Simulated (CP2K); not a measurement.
# AlSiNH5F (SMILES [NH2][Al]([F])[SiH3]), step by step

We compute a geometry optimisation (singlet AlSiNH5F, IPEA1-xTB), then energy and gradient (doublet AlSiNH5F−, IPEA1-xTB), then a structure relaxation (doublet AlSiNH5F−, IPEA1-xTB), then energy and forces (singlet AlSiNH5F, IPEA1-xTB) of AlFH5NSi. 

The calculation is run with CP2K 2026.2.

### Step 1. Starting point

AlSiNH5F: 9 atoms, total charge 0, spin state singlet. SMILES: `[NH2][Al]([F])[SiH3]`. The shape comes from GFN2-xTB, which is rough for such elements, and wasn't checked as a minimum. The run starts from this shape.

Bond lengths: N1–Al2 1.785 Å, Al2–F3 1.667 Å, Al2–Si4 2.408 Å, N1–H5 1.012 Å, N1–H6 1.014 Å, Si4–H7 1.476 Å, Si4–H8 1.477 Å, Si4–H9 1.476 Å. Some angles: N1–Al2–F3 118.4°, N1–Al2–Si4 122.6°, F3–Al2–Si4 119.0°, Al2–N1–H5 127.2°, Al2–N1–H6 126.2°, Al2–Si4–H7 113.1°, Al2–Si4–H8 115.0°, Al2–Si4–H9 113.3°, H5–N1–H6 106.6°, H7–Si4–H8 105.0°.

### Step 2. A structure relaxation at IPEA1-xTB (run 1)

File run.inp:

```
&global
  project run
  run_type GEO_OPT
  print_level LOW
&end global

&motion
  &geo_opt
    optimizer BFGS
    max_iter 100
    max_force 4.5E-04
    rms_force 3.0E-04
  &end geo_opt
  &print
    &trajectory
      &each
        geo_opt 1
      &end each
    &end trajectory
    &forces ON
      &each
        geo_opt 1
      &end each
    &end forces
    &restart OFF
    &end restart
    &restart_history OFF
    &end restart_history
  &end print
&end motion

&force_eval
  method QS
  &dft
    charge 0
    multiplicity 1
    &qs
      method XTB
      eps_default 1.0E-10
      &xtb
        gfn_type TBLITE
        &tblite
          method IPEA1
        &end tblite
        check_atomic_charges F
      &end xtb
    &end qs
    &poisson
      periodic NONE
      poisson_solver ANALYTIC
    &end poisson
    &scf
      scf_guess ATOMIC
      eps_scf 1.0E-06
      max_scf 150
      added_mos 2
      &diagonalization
        algorithm STANDARD
      &end diagonalization
      &mixing
        method DIRECT_P_MIXING
        alpha 0.4
      &end mixing
      &smear ON
        method FERMI_DIRAC
        electronic_temperature [K] 300
      &end smear
    &end scf
    &print
      &moments
        periodic F
        reference COM
        max_moment 1
      &end moments
      &mulliken OFF
      &end mulliken
      &hirshfeld OFF
      &end hirshfeld
    &end print
  &end dft
  &subsys
    &cell
      abc [angstrom] 20.3 21.2 19.7
      periodic NONE
    &end cell
    &coord
      UNIT bohr
      N      0.9291216     3.2802244    -1.7804055
      Al     1.6470664     0.3223684    -0.3245794
      F      4.6588363    -0.5879694    -0.1854010
      Si    -1.5605169    -2.4038072     1.4044823
      H      0.7920787     4.9865337    -0.9257012
      H      0.6551492     3.5835254    -3.6519146
      H     -3.4412858    -3.2164084    -0.4890611
      H     -0.6092288    -4.7696687     2.5378455
      H     -3.0712018    -1.1947982     3.4147540
    &end coord
    &topology
      &center_coordinates
      &end center_coordinates
    &end topology
  &end subsys
&end force_eval
```

Launch:

```sh
$ OMP_NUM_THREADS=1 cp2k.psmp run.inp > run.out
```

The log of the run:

```text
CP2K| version string:                                       CP2K version 2026.2
 CP2K| Input file name                                                   run.inp

 GLOBAL| Basis set file name                                           BASIS_SET
 GLOBAL| Potential file name                                           POTENTIAL
 GLOBAL| Coordinate file name                                      __STD_INPUT__
 GLOBAL| Method name                                                        CP2K
 GLOBAL| Project name                                                        run
 GLOBAL| Run type                                                        GEO_OPT
 GLOBAL| FFT library                                                       FFTW3
 GLOBAL| Diagonalization library                                       ScaLAPACK
 GLOBAL| Global print level                                                  LOW
 GLOBAL| Total number of message passing processes                             1
 GLOBAL| Number of threads for this process                                    1
 GLOBAL| CPU model name                                                  UNKNOWN

 GENERATE|  Preliminary Number of Bonds generated:                             0
 GENERATE|  Achieved consistency in connectivity generation.

                  #####   #####        #     #   #     #       #
                 #     # #     #      #    ##### #     #   # #####  ####
                 #     # #           #       #   ###   #       #   #    #
                 #     #  #####     #        #   #  #  #   #   #   ######
                 #   # #       #   #         #   #   # #   #   #   #
                 #    #  #     #  #          #   #  #  # # #   #    #   #
                  #### #  #####  #           #   ###   ##  #   #     ###

                                   IPEA1-xTB
                                 Version 0.0

 TOTAL NUMBERS AND MAXIMUM NUMBERS

  Total number of            - Atomic kinds:                                   5
                             - Atoms:                                          9
                             - Shell sets:                                    22
                             - Shells:                                        22
                             - Primitive Cartesian functions:                129
                             - Cartesian basis functions:                     40
                             - Spherical basis functions:                     38

  Maximum angular momentum of the orbital basis functions:                     2

 SCF PARAMETERS         Density guess:                                    ATOMIC
                        --------------------------------------------------------
                        max_scf:                                             150
                        max_scf_history:                                       0
                        max_diis:                                              4
                        --------------------------------------------------------
                        eps_scf:                                        1.00E-06
                        eps_scf_history:                                0.00E+00
                        eps_diis:                                       1.00E-01
                        eps_eigval:                                     1.00E-05
                        --------------------------------------------------------
                        level_shift [a.u.]:                             0.000000
                        added MOs                                        26    0
                        --------------------------------------------------------
                        Mixing method:                           DIRECT_P_MIXING
                        --------------------------------------------------------
                        Smear method:                                FERMI_DIRAC
                        Electronic temperature [K]:                        300.0
                        Electronic temperature [a.u.]:                  9.50E-04
                        Accuracy threshold:                             1.00E-10
                        --------------------------------------------------------
                        No outer SCF

 BFGS| Use rational function optimization for step estimation:                NO
 BFGS| Use model Hessian for initial guess:                                  YES
 BFGS| Restart Hessian:                                                       NO
 BFGS| Trust radius:                                                       0.472

 *******************************************************************************
 ***                     STARTING GEOMETRY OPTIMIZATION                      ***
 ***                                   BFGS                                  ***
 *******************************************************************************

 Extrapolation method: initial_guess

 Number of electrons:                                                         24
 Number of occupied orbitals:                                                 12
 Number of molecular orbitals:                                                38

 Number of orbital functions:                                                 38
 Number of independent orbital functions:                                     38

 SCF WAVEFUNCTION OPTIMIZATION

[... 30 lines left out ...]
  Total energy:                                               -15.33624954938471
[... 60 lines left out ...]
 TB_DIPOLE| Ref. Point [Bohr]      19.58931779      19.65148601      18.77166431
[... 70 lines left out ...]
  Electronic entropic energy:                                  -0.00000000000000
[... 71 lines left out ...]
  Core Hamiltonian energy:                                    -15.52285832716306
[... 41 lines left out ...]
 OPT| Maximum gradient is converged                                           NO
[... 69 lines left out ...]
 OPT| Convergence limit for maximum step size                       0.0030000000
[... 57 lines left out ...]
 TB_DIPOLE| Ref. Point [Bohr]      19.53542254      19.64514973      18.77966008
[... 70 lines left out ...]
  Electronic entropic energy:                                  -0.00000000000000
[... 71 lines left out ...]
  Core Hamiltonian energy:                                    -15.52107724811060
[... 41 lines left out ...]
 OPT| Maximum gradient is converged                                           NO
[... 68 lines left out ...]
 OPT| Convergence limit for maximum step size                       0.0030000000
[... 57 lines left out ...]
 TB_DIPOLE| Ref. Point [Bohr]      19.42422949      19.70164221      18.74145237
[... 71 lines left out ...]
  Electronic entropic energy:                                  -0.00000000000000
[... 72 lines left out ...]
  Core Hamiltonian energy:                                    -15.52168701854070
[... 41 lines left out ...]
 OPT| Maximum gradient is converged                                           NO
[... 71 lines left out ...]
 OPT| Convergence limit for maximum step size                       0.0030000000
[... 61 lines left out ...]
 TB_DIPOLE| Ref. Point [Bohr]      19.27103353      19.69923652      18.71554154
[... 71 lines left out ...]
  Electronic entropic energy:                                  -0.00000000000000
[... 72 lines left out ...]
  Core Hamiltonian energy:                                    -15.52688137390050
[... 41 lines left out ...]
 OPT| Maximum gradient is converged                                           NO
[... 68 lines left out ...]
 OPT| Convergence limit for maximum step size                       0.0030000000
[... 67 lines left out ...]
  Fermi energy:                                                -0.28926765221607
[... 70 lines left out ...]
  Repulsive potential energy:                                   0.11929264444795
[... 43 lines left out ...]
 OPT| Convergence limit for RMS gradient                            0.0003000000
[... 65 lines left out ...]
 OPT| Maximum step size is converged                                          NO
[... 56 lines left out ...]
 TB_DIPOLE| Moment [a.u.]          -0.81395771       0.56912500       0.46505110
[... 69 lines left out ...]
  Fermi energy:                                                -0.28932283631789
[... 70 lines left out ...]
  Repulsive potential energy:                                   0.11971059318939
[... 43 lines left out ...]
 OPT| Convergence limit for RMS gradient                            0.0003000000
[... 65 lines left out ...]
 OPT| Maximum step size is converged                                          NO
[... 55 lines left out ...]
 TB_DIPOLE| Moment [a.u.]          -0.79243922       0.57104405       0.49737795
[... 69 lines left out ...]
  Fermi energy:                                                -0.28912687653136
[... 69 lines left out ...]
  Repulsive potential energy:                                   0.12001045073986
[... 43 lines left out ...]
 OPT| Convergence limit for RMS gradient                            0.0003000000
[... 63 lines left out ...]
 OPT| Maximum step size is converged                                          NO
[... 54 lines left out ...]
 TB_DIPOLE| Moment [a.u.]          -0.79224862       0.57020029       0.49697913
[... 68 lines left out ...]
  Fermi energy:                                                -0.28911364640257
[... 69 lines left out ...]
  Repulsive potential energy:                                   0.11989192969627
[... 43 lines left out ...]
 OPT| Convergence limit for RMS gradient                            0.0003000000
[... 64 lines left out ...]
 OPT| Maximum step size is converged                                          NO
[... 54 lines left out ...]
 TB_DIPOLE| Moment [a.u.]          -0.79271297       0.56929321       0.49912620
[... 68 lines left out ...]
  Fermi energy:                                                -0.28917797889166

  Total energy:                                               -15.35536404676610
  Total energy (extrapolated to T->0):                        -15.35536404676610

 TB_DIPOLE| Dipole type                                             non-periodic
 TB_DIPOLE| Ref. Point [Bohr]      19.09706638      19.58539426      18.39426388
 TB_DIPOLE| Moment [a.u.]          -0.79206250       0.57016020       0.49884755
 TB_DIPOLE| Moment [Debye]         -2.01322188       1.44920253       1.26794388
 TB_DIPOLE| Derivative [a.u.]       0.00000000       0.00000000       0.00000000

 ENERGY| Total FORCE_EVAL ( QS ) energy [hartree]            -15.355364046766098

 OPT| **************************************************************************
 OPT| Step number                                                             68
 OPT| Optimization method                                                   BFGS
 OPT| Total energy [hartree]                                      -15.3553640468
 OPT| Effective energy change [hartree]                            -0.0000001945
 OPT| Predicted energy change [hartree]                            -0.0000001491
 OPT| Scaling factor                                                0.4013160414
 OPT| Step size                                                     0.0025674226
 OPT| Trust radius                                                  0.4724315332
 OPT| Decrease in energy                                                     YES
 OPT| Used time [s]                                                        0.031
 OPT|
 OPT| Maximum step size                                             0.0025674226
 OPT| Convergence limit for maximum step size                       0.0030000000
 OPT| Maximum step size is converged                                         YES
 OPT|
 OPT| RMS step size                                                 0.0010172747
 OPT| Convergence limit for RMS step size                           0.0015000000
 OPT| RMS step size is converged                                             YES
 OPT|
 OPT| Maximum gradient                                              0.0001166402
 OPT| Convergence limit for maximum gradient                        0.0004500000
 OPT| Maximum gradient is converged                                          YES
 OPT|
 OPT| RMS gradient                                                  0.0000432579
 OPT| Convergence limit for RMS gradient                            0.0003000000
 OPT| RMS gradient is converged                                              YES
 OPT| **************************************************************************
 OPT| Estimated peak process memory after this step [MiB]                    145

 *******************************************************************************
 ***                    GEOMETRY OPTIMIZATION COMPLETED                      ***
 *******************************************************************************

 write_final_structure: Optimization converged, writing XYZ file gladly:
  run-FINAL-1_68.xyz

 write_final_structure: Optimization converged, writing CIF file gladly:
  run-FINAL-1_68.cif

 write_final_structure: Done!

                    Reevaluating energy at the minimum

 Extrapolation method: ASPC

 Number of electrons:                                                         24
 Number of occupied orbitals:                                                 12
 Number of molecular orbitals:                                                38

 Number of orbital functions:                                                 38
 Number of independent orbital functions:                                     38

 SCF WAVEFUNCTION OPTIMIZATION

  Step     Update method      Time    Convergence         Total energy    Change
  ------------------------------------------------------------------------------
     1 TBLite/Diag 0.40E+00    0.0     0.00000025       -15.3553640468 -1.54E+01

  *** SCF run converged in     1 steps ***

  Core Hamiltonian energy:                                    -15.53626806347297
  Repulsive potential energy:                                   0.11987220902765
  Electrostatic energy:                                         0.06336093524867
  Self-consistent dispersion energy:                            0.00000000000000
  Non-self consistent dispersion energy:                       -0.00232912756935
  Correction for halogen bonding:                               0.00000000000000
  Electronic entropic energy:                                  -0.00000000000000
  Fermi energy:                                                -0.28917795530202

  Total energy:                                               -15.35536404676600
  Total energy (extrapolated to T->0):                        -15.35536404676600

 TB_DIPOLE| Dipole type                                             non-periodic
 TB_DIPOLE| Ref. Point [Bohr]      19.09706638      19.58539426      18.39426388
 TB_DIPOLE| Moment [a.u.]          -0.79206350       0.57015960       0.49884837
 TB_DIPOLE| Moment [Debye]         -2.01322440       1.44920100       1.26794597
 TB_DIPOLE| Derivative [a.u.]       0.00000000       0.00000000       0.00000000

 ENERGY| Total FORCE_EVAL ( QS ) energy [hartree]            -15.355364046765997

 MEMORY| Estimated peak process memory [MiB]                                 145

 -------------------------------------------------------------------------------
 -                                                                             -
 -                                T I M I N G                                  -
 -                                                                             -
 -------------------------------------------------------------------------------
 SUBROUTINE                       CALLS  ASD         SELF TIME        TOTAL TIME
                                MAXIMUM       AVERAGE  MAXIMUM  AVERAGE  MAXIMUM
 CP2K                                 1  1.0    0.004    0.004    2.397    2.397
 cp_geo_opt                           1  2.0    0.000    0.000    2.381    2.381
 geoopt_bfgs                          1  3.0    0.016    0.016    2.380    2.380
 cp_eval_at                          70  4.0    0.012    0.012    2.314    2.314
 qs_forces                           69  5.0    0.009    0.009    2.289    2.289
 qs_energies                         70  6.0    0.005    0.005    1.782    1.782
 scf_env_do_scf                      70  7.0    0.003    0.003    1.185    1.185
 scf_env_do_scf_inner_loop          510  8.0    0.075    0.075    1.177    1.177
 qs_scf_new_mos                     510  9.0    0.007    0.007    0.938    0.938
 cp_dbcsr_plus_fm_fm_t              649 10.8    0.008    0.008    0.588    0.588
 dbcsr_multiply_generic             984 12.0    0.035    0.035    0.564    0.564
 calculate_dm_sparse                580 10.0    0.004    0.004    0.531    0.531
 init_scf_run                        70  7.0    0.001    0.001    0.395    0.395
 scf_env_initial_rho_setup           70  8.0    0.001    0.001    0.377    0.377
 wfi_extrapolate                     70  9.0    0.005    0.005    0.374    0.374
 -------------------------------------------------------------------------------

 -------------------------------------------------------------------------------
```

It took 2.8 s on 1 thread of Arm Neoverse N1, shared host; peak memory 0.14 GiB.

Steps, from the record of the run:

```tsv
step	energy from the first frame kept (eV)	largest force (eV/Å)
1	0.0000	0.8191
4	-0.0269	0.1163
7	-0.0417	0.2482
10	-0.1217	0.5710
13	-0.0746	3.0445
16	-0.2971	1.2546
19	-0.3745	0.3954
22	-0.3897	0.1077
25	-0.3960	0.1458
28	-0.4026	0.0924
31	-0.4062	0.0654
34	-0.4069	0.0231
37	-0.4073	0.0259
40	-0.4078	0.0230
43	-0.4079	0.0374
46	-0.4087	0.0604
49	-0.4105	0.0921
52	-0.4113	0.0333
55	-0.4120	0.0489
58	-0.4126	0.0227
61	-0.4127	0.0116
64	-0.4128	0.0153
67	-0.4128	0.0100
69	-0.4128	0.0076
```

After the run. Bond lengths: N1–Al2 1.777 Å, Al2–F3 1.689 Å, Al2–Si4 2.296 Å, N1–H5 1.023 Å, N1–H6 1.024 Å, Si4–H7 1.451 Å, Si4–H8 1.451 Å, Si4–H9 1.450 Å. Some angles: N1–Al2–F3 105.9°, N1–Al2–Si4 146.1°, F3–Al2–Si4 108.0°, Al2–N1–H5 130.1°, Al2–N1–H6 124.7°, Al2–Si4–H7 110.8°, Al2–Si4–H8 110.8°, Al2–Si4–H9 121.2°, H5–N1–H6 105.2°, H7–Si4–H8 103.2°.

(Continued in part 2 of 2.)
